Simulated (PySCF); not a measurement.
# C14H16: the cost of one run

The runs use PySCF 2.14.0, with density-fitted response routines of our own; the level of theory stands in each step. All values are computed, except where a source is named. Atoms are numbered from 0 throughout.

### Step 1. The starting structure

30 atoms, charge 0, multiplicity 1; geometry from: GFN2-xTB.

Bonds of the start (Å): C0–C1 1.49, C1–C2 1.34, C2–C3 1.45, C3–C4 1.34, C4–C5 1.49, C4–C6 1.52, C6–C7 1.53, C6–C8 1.51, C8–C9 1.39, C9–C10 1.39, C10–C11 1.38, C11–C12 1.39, C12–C13 1.38, C6–C1 1.52, C13–C8 1.39, C0–H14 1.09, C0–H15 1.09, C0–H16 1.09, C2–H17 1.08, C3–H18 1.08, C5–H19 1.09, C5–H20 1.09, C5–H21 1.09, C7–H22 1.09, C7–H23 1.09, C7–H24 1.09, C9–H25 1.08, C10–H26 1.08, C11–H27 1.08, C12–H28 1.08 and more.

### Step 2. Geometry optimisation at PBE0-D3(BJ)/def2-SVP

Job settings and geometry (Å):

```
{"job": {"xc": "PBE0", "basis": "def2-SVP", "d3": "d3bj", "grid": 1, "kind": "geom"}, "charge": 0, "multiplicity": 1}
C     -1.263540    -2.451100    -0.579310
C     -1.529830    -0.989860    -0.543750
C     -2.344950    -0.268550    -1.324630
C     -2.261710     1.132200    -0.963500
C     -1.394220     1.292300     0.044630
C     -0.966370     2.549900     0.710030
C     -0.844070    -0.065160     0.448900
C     -1.301850    -0.403560     1.870570
C      0.656310    -0.105080     0.256120
C      1.552940    -0.422820     1.266450
C      2.916440    -0.440650     1.018110
C      3.404440    -0.141280    -0.240230
C      2.517090     0.177480    -1.255550
C      1.158450     0.195210    -1.007870
H     -1.550340    -2.923270     0.360820
H     -0.199270    -2.635570    -0.731880
H     -1.821580    -2.919720    -1.386360
H     -2.971000    -0.646320    -2.114140
H     -2.819070     1.910540    -1.454940
H     -1.225750     2.539110     1.769110
H      0.115740     2.665560     0.634830
H     -1.445570     3.408110     0.245050
H     -2.387910    -0.348760     1.915940
H     -0.993120    -1.410440     2.145540
H     -0.891350     0.302270     2.587110
H      1.203450    -0.660920     2.258750
H      3.599920    -0.690360     1.817420
H      4.467760    -0.156080    -0.430180
H      2.886150     0.413590    -2.243160
H      0.467060     0.443840    -1.799960
```

**Question.** How long does this first job take on 8 threads of AMD EPYC (Zen 3), shared host?

About 6.8 min.
